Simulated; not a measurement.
This script for energies of removing a hydrogen of CH3LiS, SMILES [Li][S]C with the program through its Python package holds a mistake.

The script, `ch3lis.py`:
```python
"""Cost of removing each kind of hydrogen from CH3LiS, fragments frozen."""

import dft as az
from ase import Atoms


def single_point(molecule, charge=0, unpaired=0):
    calc = (
        molecule.calculation()
        .basis(gaussian="def2-SVP")
        .functional("HF")
    )
    if charge:
        calc = calc.charge(charge)
    if unpaired:
        calc = calc.spin("collinear", total=unpaired)
    report = calc.run(threads=1, pin="off").report
    if report["published_state_doubts"]:
        print("  doubts:", report["published_state_doubts"])
    return report["free_energy_ev"]

def without(molecule, index):
    rest = az.Crystal.molecule()
    for i, site in enumerate(molecule.cartesian_sites):
        if i != index:
            rest = rest.atom(site.symbol, site.position_ang)
    return rest


def main() -> None:
    atoms = Atoms(["Li", "S", "C", "H", "H", "H"], positions=[
        (-0.2696, -2.1795, 1.0916),
        (-1.2337, -0.6387, -0.4068),
        (0.1298, 0.51, -0.2184),
        (1.1774, 0.0128, -0.5073),
        (0.0054, 1.3939, -0.8615),
        (-0.1696, -2.1795, 1.0916),
    ])
    system = az.Crystal.molecule_from_ase(atoms)

    whole = single_point(system, 0)
    hydrogen = single_point(az.Crystal.molecule().atom("H", (0, 0, 0)), 0, 1)
    print(f"E(molecule) = {whole:.5f} eV, E(H) = {hydrogen:.5f} eV")
    for index in [5]:
        radical = single_point(without(system, index), 0, 1)
        print(f"H{index}: homolysis {(radical + hydrogen - whole):.3f} eV")
        anion = single_point(without(system, index), -1)
        print(f"H{index}: loss of a proton {(anion - whole):.3f} eV")


if __name__ == "__main__":
    main()
```

```console
$ python ch3lis.py
E(molecule) = -11802.44745 eV, E(H) = -13.58606 eV
H5: homolysis -288.062 eV
H5: loss of a proton -272.521 eV
```

The script ran to its end, but the result can't be trusted. Why?

The fault: two atoms almost overlap. Mended:

```diff
--- before
+++ after
@@ -36,3 +36,3 @@
         (0.0054, 1.3939, -0.8615),
-        (-0.1696, -2.1795, 1.0916),
+        (0.2328, 0.8375, 0.8561),
     ])
```

With that change:

```console
$ python ch3lis.py
E(molecule) = -12093.93941 eV, E(H) = -13.58606 eV
H5: homolysis 3.430 eV
H5: loss of a proton 18.971 eV
```

Notes:
- Total energies depend on the basis set; only differences at equal settings carry meaning.
- The geometry is a force-field or estimated start, not a minimum of this method, and the basis set is short of its limit. All parts are taken at fixed geometry, without zero-point energy.
- Hartree-Fock leaves correlation out, so bond, atomisation and ionisation energies come out well too low.
- Anions want diffuse functions, which this basis lacks.
- Run time: 1 s on 1 thread of AMD EPYC 9R45 96-Core Processor (Zen 5), with other jobs on the host, peak memory 0.17 GiB.

(Lines on the test bed's own set-up are left out of the output.)
